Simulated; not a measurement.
This was printed by a script on the program, Python API, for a geometry optimisation of CH₇N₂Si, SMILES C[Si](N)N. What did the script look like? Level of theory: r2SCAN, cc-pVDZ basis, multiplicity 2.

`ch7n2si.xyz`
```text
11

C    -0.59180    1.29870   -0.36410
Si    0.60780    0.18080    0.31330
N    -0.14520   -0.95660    1.31510
N     1.15220   -0.96250   -0.82950
H    -0.19960    1.98180   -1.16120
H    -1.05080    2.00940    0.40210
H    -1.45200    0.81210   -0.83080
H     0.60090   -1.68360    1.49600
H    -0.31890   -0.53710    2.28020
H     0.31840   -1.64510   -0.87170
H     1.14430   -0.55470   -1.72880
```

```console
$ python run_opt.py --basis-set cc-pVDZ
step   1  E = -12005.318847 eV  max force 3.8693 eV/A
step   2  E = -12005.916669 eV  max force 1.4099 eV/A
step   3  E = -12006.061326 eV  max force 0.7108 eV/A
step   4  E = -12006.086677 eV  max force 0.4628 eV/A
step   5  E = -12006.072354 eV  max force 0.3876 eV/A
step   6  E = -12006.105351 eV  max force 0.1884 eV/A
step   7  E = -12006.112474 eV  max force 0.0837 eV/A
step   8  E = -12006.111427 eV  max force 0.0643 eV/A
step   9  E = -12006.113500 eV  max force 0.0245 eV/A
step  10  E = -12006.113578 eV  max force 0.0332 eV/A
step  11  E = -12006.113633 eV  max force 0.0052 eV/A
E = -12006.113644 eV = -441.2165384 Ha
converged: True  doubts: none
bond        before    after (A)
C0-Si1       1.7742   1.9021
C0-H4        1.1206   1.1015
C0-H5        1.1414   1.1030
C0-H6        1.0929   1.1051
Si1-N2       1.6924   1.7599
Si1-N3       1.7057   1.7582
N2-H7        1.0573   1.0198
N2-H8        1.0666   1.0192
N3-H9        1.0784   1.0225
N3-H10       0.9875   1.0179
dipole moment 0.551 D
Mulliken: [('C', -0.27), ('Si', 0.356), ('N', -0.326), ('N', -0.338), ('H', 0.054), ('H', 0.05), ('H', 0.051), ('H', 0.113), ('H', 0.104), ('H', 0.098), ('H', 0.108)]
```

The script that was run (others could print the same):

`run_opt.py`:
```python
"""Relax the CH7N2Si molecule."""

import argparse

import dft as az
import numpy as np

parser = argparse.ArgumentParser(description="Relax the CH7N2Si molecule.")
parser.add_argument("--basis-set", required=True, help="basis")
parser.add_argument("--xc", default="r2SCAN", help="exchange-correlation functional")
args = parser.parse_args()


def main() -> None:
    system = az.Crystal.molecule_from_extxyz("ch7n2si.xyz")

    base = system.calculation().basis(gaussian=args.basis_set).functional(args.xc).spin("collinear", total=1)
    symbols = [site.symbol for site in system.cartesian_sites]
    start = np.array([site.position_ang for site in system.cartesian_sites], dtype=float)
    def progress(event):
        if event["event"] == "relax_step":
            row = event["data"]
            print(f"step {row['step']:3d}  E = {row['lagrangian_ev']:.6f} eV  max force {row['allowed_force_max_ev_ang']:.4f} eV/A")


    report = base.relax(force_tolerance=0.01).session().plan().execute(on_event=progress).report
    end = np.array(report["positions_ang"])

    print(f"E = {report['free_energy_ev']:.6f} eV = {report['free_energy_ev'] / 27.211386246:.7f} Ha")
    print("converged:", report["converged"], " doubts:", report["published_state_doubts"] or "none")

    print("bond        before    after (A)")
    for i, j in [(0, 1), (0, 4), (0, 5), (0, 6), (1, 2), (1, 3), (2, 7), (2, 8), (3, 9), (3, 10)]:
        d0, d1 = (np.linalg.norm(xyz[i] - xyz[j]) for xyz in (start, end))
        print(f"{symbols[i]}{i}-{symbols[j]}{j}".ljust(10), f"{d0:8.4f} {d1:8.4f}")

    charges = report["charge_distribution"]
    print("dipole moment", round(4.803205 * float(np.linalg.norm(charges["dipole_moment_e_ang"])), 3), "D")
    print("Mulliken:", [(s, round(q, 3)) for s, q in zip(symbols, charges["mulliken_charges_e"])])


if __name__ == "__main__":
    main()
```

These settings explore the input space; basis and method may be short of convergence. The end point is the stationary point reached from this start; no frequency run checks that it is a minimum, and the basis set is modest. The species is open-shell (spin multiplicity 2). Run time: 85 s on 1 thread of Intel(R) Xeon(R) Platinum 8488C (Sapphire Rapids) (shared host), peak memory 0.29 GiB.

(A comment or docstring line of the script was reworded after the run, the code is as it ran; lines on the test bed's own set-up are left out of the output.)
